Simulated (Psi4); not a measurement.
# CH5BN2 (SMILES NC1BN1) at M06-2X/cc-pVDZ

Aim: the energy change on altering one bond length of CH5BN2 at M06-2X/cc-pVDZ, from 2 runs. 

Program for the calculation: Psi4 1.11.

1 further run of the same task is left out (it didn't finish).

### 1 The system as given

CH5BN2 has 9 atoms, charge 0, and is taken as a singlet. As SMILES, `NC1BN1`. Geometry: relaxed at PBE0-D4/def2-TZVP. This is one conformer, not always the lowest.

Bond lengths: N1–C2 1.431 Å, C2–B3 1.561 Å, C2–N4 1.467 Å, B3–N4 1.341 Å, N1–H5 1.010 Å, N1–H6 1.010 Å, C2–H7 1.092 Å, B3–H8 1.184 Å, N4–H9 1.004 Å. Some angles: N1–C2–B3 121.1°, N1–C2–N4 117.3°, B3–C2–N4 52.5°, C2–B3–N4 60.2°, C2–N4–B3 67.4°, N1–C2–H7 115.1°, B3–C2–H7 121.0°, N4–C2–H7 113.6°, C2–N1–H5 112.4°, C2–N1–H6 112.7°.

### 2 Energy and gradient at M06-2X/cc-pVDZ

Input file job.json:

```json
{
  "schema_name": "qcschema_input",
  "schema_version": 1,
  "molecule": {
    "schema_name": "qcschema_molecule",
    "schema_version": 2,
    "symbols": ["N", "C", "B", "N", "H", "H", "H", "H", "H"],
    "geometry": [0.27004186, 2.25708888, -1.21055856, -0.68823825, -0.14588686, -0.42008612, 1.11720608, -2.25652197, 0.57296496, -0.24660926, -0.88798231, 2.21381415, 1.48154528, 2.11157997, -2.67774192, -1.11474944, 3.48200936, -1.68639159, -2.58212178, -0.59942113, -1.10114341, 2.67245069, -3.85315157, 0.36792968, -0.74228442, -0.19501974, 3.90852054],
    "molecular_charge": 0,
    "molecular_multiplicity": 1,
    "fix_symmetry": "c1"
  },
  "driver": "gradient",
  "model": {
    "method": "m06-2x",
    "basis": "cc-pVDZ"
  },
  "keywords": {
    "reference": "rks",
    "puream": true,
    "e_convergence": 1e-09,
    "d_convergence": 1e-08,
    "scf_type": "pk",
    "dft_radial_points": 99,
    "dft_spherical_points": 590
  }
}
```

Started as:

```
$ psi4 --qcschema job.json -n 1 --memory 1600MB
```

stdout, cut to the lines that bear on the results:

```text
[...]
  Running in c1 symmetry.
[...]
  Nuclear repulsion =  109.448343824490209
[...]
  Multiplicity = 1
[...]
  Nalpha       = 15
  Nbeta        = 15
[...]
    Number of basis functions: 81
[...]
   @RKS iter   1:  -175.14733036840479   -2.04461e-01   8.40452e-03 DIIS/ADIIS
[...]
   @RKS iter  12:  -175.36894323765830   -4.09273e-12   3.56066e-09 DIIS
[...]
    Orbital Energies [Eh]
    ---------------------
    Doubly Occupied:
       1A    -14.755067     2A    -14.726019     3A    -10.578427
       4A     -7.044677     5A     -1.034246     6A     -0.946560
       7A     -0.713660     8A     -0.617416     9A     -0.549541
      10A     -0.520665    11A     -0.501344    12A     -0.420569
      13A     -0.344390    14A     -0.322955    15A     -0.291339
[...]
  @RKS Final Energy:  -175.36894323765830
   => Energetics <=
    Nuclear Repulsion Energy =            109.4483438244902089
    One-Electron Energy =                -452.8776018897708582
    Two-Electron Energy =                 180.2056556857947385
    DFT Exchange-Correlation Energy =     -12.1453408581724052
    Empirical Dispersion Energy =           0.0000000000000000
    VV10 Nonlocal Energy =                  0.0000000000000000
    Total Energy =                       -175.3689432376582999
[...]
 Multipole Moments:
 ------------------------------------------------------------------------------------
     Multipole            Electronic (a.u.)      Nuclear  (a.u.)        Total (a.u.)
 ------------------------------------------------------------------------------------
 L = 1.  Multiply by 2.5417464519 to convert [e a0] to [Debye]
 Dipole X            :          0.4831211           -0.8489416           -0.3658204
 Dipole Y            :         -1.6044577            1.8335889            0.2291312
 Dipole Z            :          1.3314582           -1.3772831           -0.0458248
 Magnitude           :                                                    0.4340802
[...]
  -Total Gradient:
     Atom            X                  Y                   Z
    ------   -----------------  -----------------  -----------------
       1       -0.003844506308    -0.001187466614    -0.009275326633
       2        0.002108554793    -0.002789428590     0.003852145275
       3       -0.005634683926     0.005587693633     0.000520287812
       4        0.000253853397    -0.000287944559     0.000370572163
       5       -0.002637731372     0.000906793092     0.005805587087
       6        0.004305481429    -0.003193397051     0.002799695043
       7        0.004854224415     0.001646598900     0.001389475336
       8       -0.001169215108     0.001499709863     0.000224583732
       9        0.001796274788    -0.002195754265    -0.005728488712
[...]
```

It took 53 s on 1 thread of Intel Xeon Platinum 8375C at 2.90GHz (Ice Lake), shared host; peak memory 1 GiB.

### 3 The distorted shape: a single-point energy at M06-2X/cc-pVDZ

Input file ch5bn2.py:

```python
import psi4

psi4.set_memory(1600000000)
psi4.set_num_threads(1)
psi4.core.set_output_file('run.log', False)

geom = psi4.geometry("""
N      0.362742     0.999938    -0.565059
C     -0.144358    -0.271662    -0.146759
B      0.811042    -1.388562     0.378741
N      0.089342    -0.664362     1.247041
H      1.003842     0.922938    -1.341459
H     -0.589900     1.842600    -0.892400
H     -1.146558    -0.511662    -0.507159
H      1.634042    -2.233462     0.270241
H     -0.172958    -0.297662     2.143841
units angstrom
symmetry c1
""")

options = {'puream': True, 'e_convergence': 1e-09, 'd_convergence': 1e-08, 'scf_type': 'pk', 'dft_radial_points': 99, 'dft_spherical_points': 590}
psi4.set_options(options)

e_tot, wfn = psi4.energy('m06-2x/cc-pVDZ', molecule=geom, return_wfn=True)
psi4.oeprop(wfn, 'MAYER_INDICES', 'QUADRUPOLE', 'WIBERG_LOWDIN_INDICES')
print('E =', round(e_tot, 9))
for k, v in sorted(psi4.core.scalar_variables().items()):
    print(f'{k:45s} {v:18.10f}')
```

Started as:

```
$ python ch5bn2.py
```

run.log, cut to the lines that bear on the results:

```text
[...]
  Running in c1 symmetry.
[...]
  Nuclear repulsion =  108.231898851489916
[...]
  Multiplicity = 1
[...]
  Nalpha       = 15
  Nbeta        = 15
[...]
    Number of basis functions: 81
[...]
   @RKS iter   1:  -175.08779251416647   -2.92136e-01   8.46988e-03 ADIIS/DIIS
[...]
   @RKS iter  12:  -175.32831970407784   -1.05445e-11   5.80344e-09 DIIS
[...]
    Orbital Energies [Eh]
    ---------------------
    Doubly Occupied:
       1A    -14.757360     2A    -14.748819     3A    -10.580746
       4A     -7.047306     5A     -1.033807     6A     -0.926648
       7A     -0.710092     8A     -0.617702     9A     -0.526540
      10A     -0.504603    11A     -0.489720    12A     -0.421299
      13A     -0.342851    14A     -0.320910    15A     -0.289587
[...]
  @RKS Final Energy:  -175.32831970407784
   => Energetics <=
    Nuclear Repulsion Energy =            108.2318988514899161
    One-Electron Energy =                -450.5004138706427170
    Two-Electron Energy =                 179.0411884689025328
    DFT Exchange-Correlation Energy =     -12.1009931538275879
    Empirical Dispersion Energy =           0.0000000000000000
    VV10 Nonlocal Energy =                  0.0000000000000000
    Total Energy =                       -175.3283197040778418
[...]
 Multipole Moments:
 ------------------------------------------------------------------------------------
     Multipole            Electronic (a.u.)      Nuclear  (a.u.)        Total (a.u.)
 ------------------------------------------------------------------------------------
 L = 1.  Multiply by 2.5417464519 to convert [e a0] to [Debye]
 Dipole X            :          0.6699994           -1.0403018           -0.3703024
 Dipole Y            :         -1.8312781            2.0028573            0.1715792
 Dipole Z            :          1.4201526           -1.4430373           -0.0228848
 Magnitude           :                                                    0.4087628
 L = 2.  Multiply by 1.3450342976 to convert [e a0^2] to [Debye ang]
 Quadrupole XX       :        -46.5806975           28.9236003          -17.6570971
 Quadrupole XY       :         16.4826241          -17.6007786           -1.1181545
[...]
```

Standard output:

```text
E = -175.328319704
CURRENT ENERGY                                   -175.3283197041
CURRENT REFERENCE ENERGY                         -175.3283197041
DD SOLVATION ENERGY                                 0.0000000000
DFT FUNCTIONAL TOTAL ENERGY                      -175.3283197041
DFT TOTAL ENERGY                                 -175.3283197041
DFT VV10 ENERGY                                     0.0000000000
DFT XC ENERGY                                     -12.1009931538
GRID ELECTRONS ALPHA                               14.9999999991
GRID ELECTRONS BETA                                14.9999999991
GRID ELECTRONS TOTAL                               29.9999999983
NUCLEAR REPULSION ENERGY                          108.2318988515
ONE-ELECTRON ENERGY                              -450.5004138706
PCM POLARIZATION ENERGY                             0.0000000000
PE ENERGY                                           0.0000000000
SCF ITERATION ENERGY                             -175.3283197041
SCF ITERATIONS                                     12.0000000000
SCF TOTAL ENERGY                                 -175.3283197041
TWO-ELECTRON ENERGY                               179.0411884689
XC GRID RADIAL POINTS                              99.0000000000
XC GRID SPHERICAL POINTS                          590.0000000000
XC GRID TOTAL POINTS                           498451.0000000000
```

Wall time 44 s (1 thread of Intel Xeon Platinum 8375C at 2.90GHz (Ice Lake), shared host); peak memory 1 GiB.

### 4 Summary of results

At M06-2X/cc-pVDZ:

| quantity | value |
| --- | --- |
| first shape: total energy | -175.36894 Eh |
| first shape: dipole moment | 1.10 D |
| first shape: HOMO energy | -7.93 eV |
| first shape: LUMO energy | 1.59 eV |
| first shape: HOMO–LUMO gap | 9.52 eV |
| first shape: largest force on an atom | 0.520 eV/Å |
| distorted shape: total energy | -175.32832 Eh |
| distorted shape: dipole moment | 1.04 D |
| distorted shape: HOMO energy | -7.88 eV |
| distorted shape: LUMO energy | 1.29 eV |
| distorted shape: HOMO–LUMO gap | 9.17 eV |
| energy change with the N1–H6 bond stretched from 1.010 to 1.313 Å | 1.105 eV |

**Reading.** With the N1–H6 bond stretched from 1.010 to 1.313 Å the energy rises by 1.11 eV (25 kcal/mol). The first shape isn't relaxed at this level, so the change isn't measured from a minimum. The largest force (first shape) is 0.52 eV/Å: the shape isn't a stationary point for this species at this level.
